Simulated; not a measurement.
# PaCuO2 (NaFeO2 type): other levels of theory at one geometry, part 2 of 2

Aim: keep the cell of PaCuO2 (NaFeO2 type) fixed and change the level of theory, to see how the gap and the pressure move. The start comes from a prototype table, not from a measured structure.

DFT at several levels, plane waves, PAW. The steps go on from the part before.

## 3. LDA

input.yaml

```yaml
crystal:
  lattice:
    - [1.8611538975, 1.0745377036, 5.4881420393]
    - [-1.8611538975, 1.0745377036, 5.4881420393]
    - [0.0, -2.1490754077, 5.4881420392]
  atoms:
    - { symbol: Cu, position: [0.5, 0.5, 0.5] }
    - { symbol: Pa, position: [0.0, 0.0, 0.0], spin: 0.05 }
    - { symbol: O, position: [0.2929775757, 0.2929775757, 0.2929775757] }
    - { symbol: O, position: [0.7070224243, 0.7070224243, 0.7070224243] }
basis:
  ecutwfc: 420
  ecutrho_ratio: 4
kpoints:
  mp_grid: { grid: [10, 10, 10] }
hamiltonian:
  xc: lda
scf:
  occupations: { method: gaussian, width: 0.05 }
  lower_state_search: "off"
output:
  forces: true
  stress: true
  eigenvalues: true
  populations: true
  hubbard: { sites: [{ species: Pa, l: f }] }
magnetization:
  spin_polarized: true
checkpoint:
  read: start.run
  write: ck
  compress: false
  write_wavefunctions: false
  write_every: 100000
```

start.run holds the state of a PBE run on this cell.

The run is started by

```
dft run input.yaml --threads 2 --pin off --max-ram 3072MiB --backend cpu --events-out ev --progress --plain --runs-dir out
```

Log:

```text
Warning: checkpoint.read: basis.xc_grid differs: saved 2, current 1 (points along each axis for each point of the dense box; where the key is left out runs that use forces, runs that use the stress, dielectric runs by a finite field, finite-displacement phonons, runs of phonons.displacement_patterns under a GGA or a meta-GGA, phonons by method: dfpt, dielectric runs by the response, runs on support functions, runs on PAW files under a meta-GGA or a hybrid on one, runs at kind: all_electron or under a hybrid on a GGA, runs under a text's formulas of a gradient, and runs on PAW files that evaluate rPW86 or Becke's exchange or LYP's correlation can take a finer level, which can go by the root key accuracy; a number is taken as typed: the saved number, typed, holds this deck to the state's level, where the deck is accepted there); the SCF iterates at this deck's level from the saved density; a trajectory continued from that state goes on on another energy surface; basis.xc_grid: 2, typed and accepted, keeps it on the saved one
Warning: checkpoint.read: hamiltonian.xc differs: saved pbe, current lda; the SCF iterates under this deck's functional from the saved state
Warning: RAYON_NUM_THREADS=2 ignored (pool sized by the plan → 2); use --threads N
basis.fft_grid_basis auto: the FFT boxes are laid along the combinations [[1, 0, -1], [0, 1, -1], [0, 0, 1]] of the cell's own vectors, 3.722, 3.722 and 5.894 Å long. The dense box has 25×25×40 points. Along the cell's own vectors, as sized, it would have 40×40×40, 2.56 times as many. Of the 12 symmetry operations that the crystal satisfies within crystal.symmetry.tolerance (time reversal apart; of a slab, those that keep its plane) the dense box along the cell's own vectors carries 12, and the one as laid loses 8 of those. basis.fft_grid_basis: typed keeps the cell's own vectors: state it where this run's energies or levels are differenced outside the engine with another run's, or held beside a run that keeps those vectors.
Pa: projections on atomic orbitals take those of the free atom [Xe 4f14 5d10] 5f2 6s2 6p6 6d1 7s2, of charge +0.00 (hamiltonian.pseudopotentials.projection_atoms); the dataset's partial waves leave at most 6.5e-5 of an orbital's norm unspanned inside its sphere
band count auto-derived: 32, from the close of a first SCF at 27 (N_el = 44.0; filled up to band 22; 27 by the electrons, moments and atoms)
Engine: dft, aarch64-unknown-linux-gnu
Pseudopotentials: kind: paw
Pseudopotential: Cu, paw, valence charge 19, recommended cutoff 420 eV (normal), Cu.paw
Pseudopotential: Pa, paw, valence charge 13, recommended cutoff 420 eV (normal), Pa.paw
Pseudopotential: O, paw, valence charge 6, recommended cutoff 420 eV (normal), O.paw
Functional definition: SPW92
  exchange = slater_x
  correlation = pw_c
Crystal: 4 atoms, lattice volume = 65.854 Å³
Basis set: ecut = 420 eV, 1303 PW (Γ), FFT grids on a1−a3, a2−a3, a3
Bands: 27, of which v1, the nominal top of the filled ones, is band 22 counted from 1 (21 counted from 0)
Symmetry: 12 space group operations
Space group: R-3m (ITA 166), of the structure as read, at distance tolerance 4.0e-5 Å
Magnetic group: BNS 166.97 (UNI 1327), of the structure as read, at distance tolerance 4.0e-5 Å
k-points: 116 of 1000
Non-local potential: Cu, projectors of the file, l = 0: 3, l = 1: 2, l = 2: 3, l = 3: 1
Non-local potential: Pa, projectors of the file, l = 0: 3, l = 1: 2, l = 2: 2, l = 3: 3
Non-local potential: O, projectors of the file, l = 0: 2, l = 1: 2, l = 2: 1
PAW form: soft (Blöchl's): semilocal exchange-correlation on the pseudo side does not see the compensation charge
PAW frozen core: Cu, regenerated for the run's functional, and the local potential with it (the file was generated under x = pbe(κ = 0.804, μ = 0.2195149727645171), c = pbe(β = 0.06672455060314922))
PAW frozen core: Pa, regenerated for the run's functional, and the local potential with it (the file was generated under x = pbe(κ = 0.804, μ = 0.2195149727645171), c = pbe(β = 0.06672455060314922))
PAW frozen core: O, regenerated for the run's functional, and the local potential with it (the file was generated under x = pbe(κ = 0.804, μ = 0.2195149727645171), c = pbe(β = 0.06672455060314922))
PAW one-centre angular grid: Cu, 590 points (default); XC on 64 Gauss nodes
PAW one-centre angular grid: Pa, 590 points (default); XC on 64 Gauss nodes
PAW one-centre angular grid: O, 110 points (default); XC on 64 Gauss nodes
Initial density: read from a saved state, or passed on in memory by an earlier SCF of this step, an earlier step, the calling program or the single point that the run made first
Starting moments: Σ|m| = 0.05 μB on 1 of 4 sites; this step starts from the density that it was given
Initial wavefunctions: pseudopotential atomic-orbital guess
Functional: x = slater, c = lda
iter 1 solved again at ethr=3.76e-4 eV; its pass at ethr=3.10e-3 eV (dr2=1.66e-1 eV) is discarded
SCF iter   1: F=—  HF=-20947.644381 eV  |F-HF|=—  |Δ(HF+E_count)|=         —  Δρ=8.86e-3 (↑8.86e-3 ↓8.86e-3)  dr2=1.69e-1  dr2_m=6.12e-16  M=0.000 μB ∫|m|=0.000 μB  β_m=0.30  ethr=3.76e-4  ⟨swp⟩=1.0  Hψ=29822  notcnv=0
preconditioner: auto → Resta (q_TF=auto, 2.551 Å⁻¹)  ε∞=10.6  [insulator: Δε(μ)=0.164 eV  Ē_g=8.593 eV  σ=0.050 eV  W_gap=0.98  n_scr=22 (ndim 8)  ℏωp=26.7 eV  f_vac=0.000  D(μ)=0.01/eV (n_scr^D=0)  ε∞_Penn≈10.6]
spin=Collinear: Resta preconditioning applied to the charge; magnetization (m = ρ↑ − ρ↓) channel mixes plain (no charge-response kernel on spin).
SCF iter   2: F=—  HF=-20947.620076 eV  |F-HF|=—  |Δ(HF+E_count)|=   2.43e-2  Δρ=2.48e-3 (↑2.48e-3 ↓2.48e-3)  dr2=2.83e-2  dr2_m=7.78e-16  M=0.000 μB ∫|m|=0.000 μB  β_m=0.29  ethr=3.76e-4  ⟨swp⟩=2.2  Hψ=10248  notcnv=0
SCF iter   3: F=—  HF=-20947.616600 eV  |F-HF|=—  |Δ(HF+E_count)|=   3.48e-3  Δρ=1.68e-3 (↑1.68e-3 ↓1.68e-3)  dr2=6.79e-3  dr2_m=5.41e-16  M=0.000 μB ∫|m|=0.000 μB  β_m=0.38  ethr=6.43e-5  ⟨swp⟩=2.1  Hψ=8810  notcnv=0
SCF iter   4: F=—  HF=-20947.615289 eV  |F-HF|=—  |Δ(HF+E_count)|=   1.31e-3  Δρ=6.83e-4 (↑6.83e-4 ↓6.83e-4)  dr2=1.56e-3  dr2_m=6.11e-16  M=-0.000 μB ∫|m|=0.000 μB  β_m=0.38  ethr=1.54e-5  ⟨swp⟩=2.0  Hψ=9126  notcnv=0  defer=2
SCF iter   5: F=—  HF=-20947.614910 eV  |F-HF|=—  |Δ(HF+E_count)|=   3.79e-4  Δρ=3.67e-4 (↑3.67e-4 ↓3.67e-4)  dr2=2.10e-4  dr2_m=6.09e-16  M=-0.000 μB ∫|m|=0.000 μB  β_m=0.62  ethr=3.55e-6  ⟨swp⟩=2.0  Hψ=8772  notcnv=0  defer=2
SCF iter   6: F=—  HF=-20947.614859 eV  |F-HF|=—  |Δ(HF+E_count)|=   5.07e-5  Δρ=1.22e-4 (↑1.22e-4 ↓1.22e-4)  dr2=4.78e-5  dr2_m=7.34e-16  M=-0.000 μB ∫|m|=0.000 μB  β_m=0.81  ethr=4.76e-7  ⟨swp⟩=2.3  Hψ=9508  notcnv=0  defer=4
SCF iter   7: F=—  HF=-20947.614855 eV  |F-HF|=—  |Δ(HF+E_count)|=   3.95e-6  Δρ=6.08e-5 (↑6.08e-5 ↓6.08e-5)  dr2=6.65e-6  dr2_m=5.07e-16  M=-0.000 μB ∫|m|=0.000 μB  β_m=0.85  ethr=1.09e-7  ⟨swp⟩=1.8  Hψ=6299  notcnv=0  defer=4
SCF iter   8: F=—  HF=-20947.614854 eV  |F-HF|=—  |Δ(HF+E_count)|=   1.19e-6  Δρ=8.21e-6 (↑8.21e-6 ↓8.21e-6)  dr2=1.46e-7  dr2_m=8.83e-16  M=-0.000 μB ∫|m|=0.000 μB  β_m=0.92  ethr=1.51e-8  ⟨swp⟩=2.0  Hψ=7442  notcnv=0  defer=4
SCF iter   9: F=-20947.614854 eV  HF=-20947.614854 eV  |F-HF|=4.74e-8  |Δ(HF+E_count)|=   3.93e-9  Δρ=3.41e-6 (↑3.41e-6 ↓3.41e-6)  dr2=4.30e-8  dr2_m=3.40e-16  M=0.000 μB ∫|m|=0.000 μB  ethr=2.27e-10  ⟨swp⟩=6.8  Hψ=23426  notcnv=0
SCF 1, on 27 bands, converged in 9 iterations: F = -20947.614854 eV; the run's SCF on all bands comes behind
The result of the SCF on 27 bands, without a stress, told ahead of the SCF on all bands, whose result is the run's:
SCF converged after 9 iterations
Magnetization: 0.0000 μB (22.0000 up, 22.0000 down)
Absolute magnetization: 0.0000 μB (∫|ρ↑−ρ↓|, with the PAW one-centre terms)
Spin contamination: 0.0000 ħ² per cell (⟨S²⟩ above its minimum at these occupations)
Per-site moments (μB) at R_I (Å): [(-6.145184342876198e-10, 1.233603552004598), (1.8203789170917835e-9, 0.9278956368462316), (-3.893591552267635e-10, 0.9278956368462318), (-3.89359360924441e-10, 0.9278956368462316)]
Free energy (F): -20947.614854 eV
Harris-Foulkes:  -20947.614854 eV  (|F-HF|=4.74e-8)
Internal energy: -20947.614851 eV  (E = F + TS)
E sigma→0 (E₀):  -20947.614853 eV
Entropy (-TS):   -0.000002 eV (-0.001 meV/atom)
Fermi energy:    11.446518 eV
--- Per-component energies (eV) ---
  E_band       = -481.318237
  E_kinetic    = 898.199094
  E_local      = -6388.163742  (includes V_loc(G=0)·N_el)
  E_nonlocal   = 693.120459
  E_hartree    = 2718.565560
  E_xc         = -465.707352
  E_vxc        = -477.473677  (∫ρ·V_xc dr)
  E_paw        = -13986.631834  (= ΣΔE_a)
  E_vpaw       = -644.145974  (= ΣTr[D̂ρ^β])
  E_aug_tail   = 0.005089  (compensation charges beyond the density's cutoff)
  E_ewald      = -4417.917826
  E_core_change = 0.915700  (= ΣΔE_core)
  E_smearing   = -0.000002  (= −TS)
  E_closure    = 0.000000  (closes the sum)
  Σ components = -20947.614854   (vs F -20947.614854, Δ=0.00e0)
--- Forces (eV/Å), atoms counted from 1 ---
  atom   1  Cu    -0.00000000    -0.00000000     0.00000000
  atom   2  Pa     0.00000000    -0.00000000     0.00000000
  atom   3  O      0.00000000    -0.00000000     0.31396149
  atom   4  O     -0.00000000     0.00000000    -0.31396149
  max |Σ_I F_I| component: 5.55e-17 eV/Å
--- Band table (eV; the first three rows and the last of 232) ---
  k-point 0 ↑: bands = ["-99.0758", "-56.9772", "-56.8850", "-56.8850", "-31.1624", "-9.0509", "-8.2425", "-7.3319", "-7.3319", "-5.2203", "3.8549", "3.8549", "5.4743", "6.6242", "7.6879", "7.6879", "9.2952", "9.7068", "9.7924", "9.7924", "9.9593", "9.9593", "12.0019", "12.1208", "12.1208", "12.5338", "13.5682"]
  k-point 1 ↑: bands = ["-99.0757", "-56.9772", "-56.8850", "-56.8850", "-31.1513", "-9.0647", "-8.9665", "-7.3839", "-6.4861", "-5.3585", "4.0315", "4.1435", "5.5254", "6.5818", "7.3469", "7.6776", "9.5970", "9.7373", "9.7958", "9.8050", "9.9624", "9.9677", "12.0218", "12.1163", "12.1544", "12.5035", "13.3289"]
  k-point 2 ↑: bands = ["-99.0757", "-56.9772", "-56.8852", "-56.8850", "-31.1222", "-10.0157", "-8.8099", "-7.5155", "-6.0155", "-5.0678", "4.5113", "4.8413", "5.5489", "6.4971", "6.9433", "7.6357", "9.7096", "9.8128", "9.8267", "9.9239", "10.0002", "10.1835", "12.0697", "12.0978", "12.2490", "12.3913", "12.8567"]
  k-point 115 ↓: bands = ["-99.0757", "-56.9772", "-56.8850", "-56.8850", "-31.1623", "-9.0708", "-8.2343", "-7.3325", "-7.3325", "-5.2178", "3.8671", "3.8671", "5.9980", "6.1913", "7.6323", "7.6323", "9.3702", "9.8355", "9.8355", "10.0210", "10.0210", "10.5311", "12.1573", "12.1573", "12.3322", "12.5238", "12.5338"]
WARN, of that result alone: the starting moments were not kept: the SCF closed with an absolute magnetisation of 9.2e-9 μB, where they sum to 0.05 μB in size (1 site). That is at most 0.1 of that sum. Measured as dr2_m measures the in/out step, that magnetisation stands 8.0e-18 eV from none, at or under the dr2_threshold of 1.0e-7 eV: it is no larger than a step whose dr2_m would equal this threshold. The system may hold no moment; this SCF shows only that its start led to no more than that. This SCF took its magnetisation from a saved state (the deck's checkpoint.read, a session's seed or a resume), or from the single point or search that the run made first, and not from the starting moments. Where the run's atoms have moved since that state, how it is taken is a key of its own (checkpoint.density_extrapolation: follow_atoms, where typed, takes the whole of its magnetisation to them with its atoms, but for some exceptions; the density_extrapolation keyword of a session's seed is the same key). To be rid of a resumed run's state, run its deck in a fresh run directory. To be rid of the state of a single point that the run made first, give starting moments in the input or, where a deck that gives them still makes one, type scf.lower_state_search: off. To try another start, run it without that state.
Bands: 32, of which v1, the nominal top of the filled ones, is band 22 counted from 1 (21 counted from 0)
Initial density: handed on by an earlier stage of this run
iter 1 solved again at ethr=1.16e-7 eV; its pass at ethr=3.10e-3 eV (dr2=5.11e-5 eV) is discarded
SCF iter   1: F=—  HF=-20947.614854 eV  |F-HF|=—  |Δ(HF+E_count)|=         —  Δρ=3.84e-6 (↑3.84e-6 ↓3.84e-6)  dr2=5.53e-8  dr2_m=5.59e-16  M=0.000 μB ∫|m|=0.000 μB  β_m=0.30  ethr=1.16e-7  ⟨swp⟩=3.4  Hψ=46930  notcnv=0
preconditioner: auto → Resta (q_TF=auto, 2.551 Å⁻¹)  ε∞=8.6  [insulator: Δε(μ)=0.208 eV  Ē_g=9.684 eV  σ=0.050 eV  W_gap=1.00  n_scr=22 (ndim 8)  ℏωp=26.7 eV  f_vac=0.000  D(μ)=0.00/eV (n_scr^D=0)  ε∞_Penn≈8.6]
spin=Collinear: Resta preconditioning applied to the charge; magnetization (m = ρ↑ − ρ↓) channel mixes plain (no charge-response kernel on spin).
SCF iter   2: F=-20947.614854 eV  HF=-20947.614854 eV  |F-HF|=1.74e-8  |Δ(HF+E_count)|=   4.15e-8  Δρ=3.43e-6 (↑3.43e-6 ↓3.43e-6)  dr2=2.41e-8  dr2_m=1.78e-16  M=0.000 μB ∫|m|=0.000 μB  ethr=1.26e-10  ⟨swp⟩=7.3  Hψ=31248  notcnv=0
WARN: the starting moments were not kept: the SCF closed with an absolute magnetisation of 6.5e-9 μB, where they sum to 0.05 μB in size (1 site). That is at most 0.1 of that sum. Measured as dr2_m measures the in/out step, that magnetisation stands 3.8e-18 eV from none, at or under the dr2_threshold of 1.0e-7 eV: it is no larger than a step whose dr2_m would equal this threshold. The system may hold no moment; this SCF shows only that its start led to no more than that. This SCF took its magnetisation from the state that an earlier stage of the run handed on, and the starting moments (crystal.atoms[].spin, magnetization.per_species, magnetization.initial_magnetization, or on a non-collinear deck that types none of these the spinor_matrix: blocks that start its atoms; where the total moment is fixed, keep their sum and leave initial_magnetization as it is) reach it only through that state. Under a hybrid functional, moments that its semilocal warm-up loses can be held through it (magnetization.spin_locking: {lock_spins: true, release_at_the_exchange_loop: true}, refused in a deck that types no crystal.atoms[].spin or magnetization.per_species, and beside md: or magnetic_configurations:, beside output.atomic_orbital_hamiltonian at one k-point under exchange of full range, and beside output.current_voltage). To try another start, change the starting moments or, where the run itself opened from a saved state (the deck's checkpoint.read, a session's seed or a resume), run it without that state.
SCF 2 converged in 2 iterations: F = -20947.614854 eV  dr2 = 2.41e-8
SCF converged after 11 iterations (9 of them on 27 bands)
Magnetization: 0.0000 μB (22.0000 up, 22.0000 down)
Absolute magnetization: 0.0000 μB (∫|ρ↑−ρ↓|, with the PAW one-centre terms)
Spin contamination: 0.0000 ħ² per cell (⟨S²⟩ above its minimum at these occupations)
Per-site moments (μB) at R_I (Å): [(-1.2430846971631217e-10, 1.233603552004598), (9.126029732737121e-10, 0.9278956368462316), (-1.9971084065839422e-10, 0.9278956368462318), (-1.9971080671173816e-10, 0.9278956368462316)]
Free energy (F): -20947.614854 eV
Harris-Foulkes:  -20947.614854 eV  (|F-HF|=1.74e-8)
Internal energy: -20947.614852 eV  (E = F + TS)
E sigma→0 (E₀):  -20947.614853 eV
Entropy (-TS):   -0.000002 eV (-0.001 meV/atom)
Fermi energy:    11.446519 eV
--- Per-component energies (eV) ---
  E_band       = -481.321470
  E_kinetic    = 898.198309
  E_local      = -6388.183924  (includes V_loc(G=0)·N_el)
  E_nonlocal   = 693.120598
  E_hartree    = 2718.584991
  E_xc         = -465.707021
  E_vxc        = -477.473288  (∫ρ·V_xc dr)
  E_paw        = -13986.630769  (= ΣΔE_a)
  E_vpaw       = -644.146265  (= ΣTr[D̂ρ^β])
  E_aug_tail   = 0.005089  (compensation charges beyond the density's cutoff)
  E_ewald      = -4417.917826
  E_core_change = 0.915700  (= ΣΔE_core)
  E_smearing   = -0.000002  (= −TS)
  E_closure    = -0.000000  (closes the sum)
  Σ components = -20947.614854   (vs F -20947.614854, Δ=0.00e0)
--- Forces (eV/Å), atoms counted from 1 ---
  atom   1  Cu    -0.00000000    -0.00000000     0.00000000
  atom   2  Pa     0.00000000     0.00000000    -0.00000000
  atom   3  O      0.00000000    -0.00000000     0.31401544
  atom   4  O     -0.00000000     0.00000000    -0.31401544
  max |Σ_I F_I| component: 5.55e-17 eV/Å
--- Stress (GPa, compression-positive) ---
       -9.215974      -0.000000      -0.000000
       -0.000000      -9.215974      -0.000000
       -0.000000      -0.000000      -6.257171
  P = ⅓ Tr σ = -8.2297 GPa (-82.297 kbar)
--- Band table (eV; the first three rows and the last of 232) ---
  k-point 0 ↑: bands = ["-99.0760", "-56.9774", "-56.8852", "-56.8852", "-31.1623", "-9.0509", "-8.2425", "-7.3319", "-7.3319", "-5.2203", "3.8549", "3.8549", "5.4743", "6.6242", "7.6879", "7.6879", "9.2952", "9.7066", "9.7922", "9.7922", "9.9591", "9.9591", "12.0020", "12.1209", "12.1209", "12.5339", "13.5683", "13.5683", "13.6435", "14.8247", "14.8247", "16.1294"]
  k-point 1 ↑: bands = ["-99.0760", "-56.9774", "-56.8853", "-56.8852", "-31.1512", "-9.0647", "-8.9665", "-7.3838", "-6.4860", "-5.3584", "4.0315", "4.1435", "5.5254", "6.5818", "7.3469", "7.6776", "9.5970", "9.7371", "9.7956", "9.8048", "9.9622", "9.9676", "12.0219", "12.1163", "12.1545", "12.5036", "13.3290", "13.4189", "13.6238", "14.8215", "14.9749", "16.2864"]
  k-point 2 ↑: bands = ["-99.0760", "-56.9774", "-56.8854", "-56.8853", "-31.1221", "-10.0156", "-8.8099", "-7.5155", "-6.0155", "-5.0678", "4.5113", "4.8413", "5.5489", "6.4971", "6.9433", "7.6357", "9.7094", "9.8126", "9.8265", "9.9237", "10.0000", "10.1835", "12.0698", "12.0978", "12.2491", "12.3914", "12.8568", "13.2301", "13.5880", "14.6515", "15.1811", "16.1769"]
  k-point 115 ↓: bands = ["-99.0760", "-56.9774", "-56.8852", "-56.8852", "-31.1622", "-9.0708", "-8.2343", "-7.3325", "-7.3325", "-5.2177", "3.8671", "3.8671", "5.9980", "6.1913", "7.6323", "7.6323", "9.3701", "9.8353", "9.8353", "10.0208", "10.0208", "10.5310", "12.1573", "12.1573", "12.3322", "12.5239", "12.5339", "13.5766", "13.5766", "13.6704", "14.5535", "14.5535"]
--- Löwdin populations: 4 sites ---
  site symbol       q [e]    m [muB]
     0     Cu     18.8471    -0.0000
     1     Pa     12.4139     0.0000
     2      O      6.3163    -0.0000
     3      O      6.3163    -0.0000
  spilling = 0.002415 (of n_electrons = 44.000000)
--- Occupation matrices: 1 shell (Löwdin-built; ε = 2.00e-2, provisional) ---
  Pa1 f_5F: site group D3d (-3m)
  Pa1 f_5F up     Tr n = 0.8584  λ = 0.071 0.081 0.081 0.088 0.166 0.166 0.206  [4× x(x2-3y2) 0.25 Eu(0.50) | 2× z(x2-y2) 0.36 Eu(1.00) | y(3x2-y2) 0.82 A2u(1.00)]
  Pa1 f_5F dn     Tr n = 0.8584  λ = 0.071 0.081 0.081 0.088 0.166 0.166 0.206  [4× x(x2-3y2) 0.25 Eu(0.50) | 2× z(x2-y2) 0.36 Eu(1.00) | y(3x2-y2) 0.82 A2u(1.00)]
  Tr n, λ and their labels are of the run-group-symmetrised matrices; stabiliser: 24 of 24 elements of G0×{1,Θ} (closed), max defect 1.9e-9 at τ = 4.2e-3
```

Wall time 21 s (2 threads of Arm Neoverse V2, shared host); peak memory 0.6 GiB.

This gives: volume 16.463 Å³/atom, pressure -8.23 GPa, mesh gap 0.21 eV, no moment left.

## 4. All levels side by side

The summary covers parts 1 to 2.

| level | mesh | gap on the mesh (eV) | pressure (GPa) | time |
| --- | --- | --- | --- | --- |
| PBE | 10×10×10 | 0.18 | 0.0 | 67 s* |
| LDA | 10×10×10 | 0.21 | -8.2 | 21 s |
| PBEsol | 10×10×10 | 0.19 | -5.1 | 22 s |

Times are on 2 threads of Arm Neoverse V2, shared host; some runs start from a saved state, which makes them quicker. * Includes bands or densities of states.

The pressure runs from -8.2 GPa (LDA) to 0.0 GPa (PBE); a negative pressure means that level wants a smaller cell, a positive one a larger cell. The gap hardly moves. The runs with LDA and PBEsol read the same PAW datasets as PBE, not ones made for them. No level here includes spin–orbit coupling. Total energies of different levels have different zeros and can't be compared.
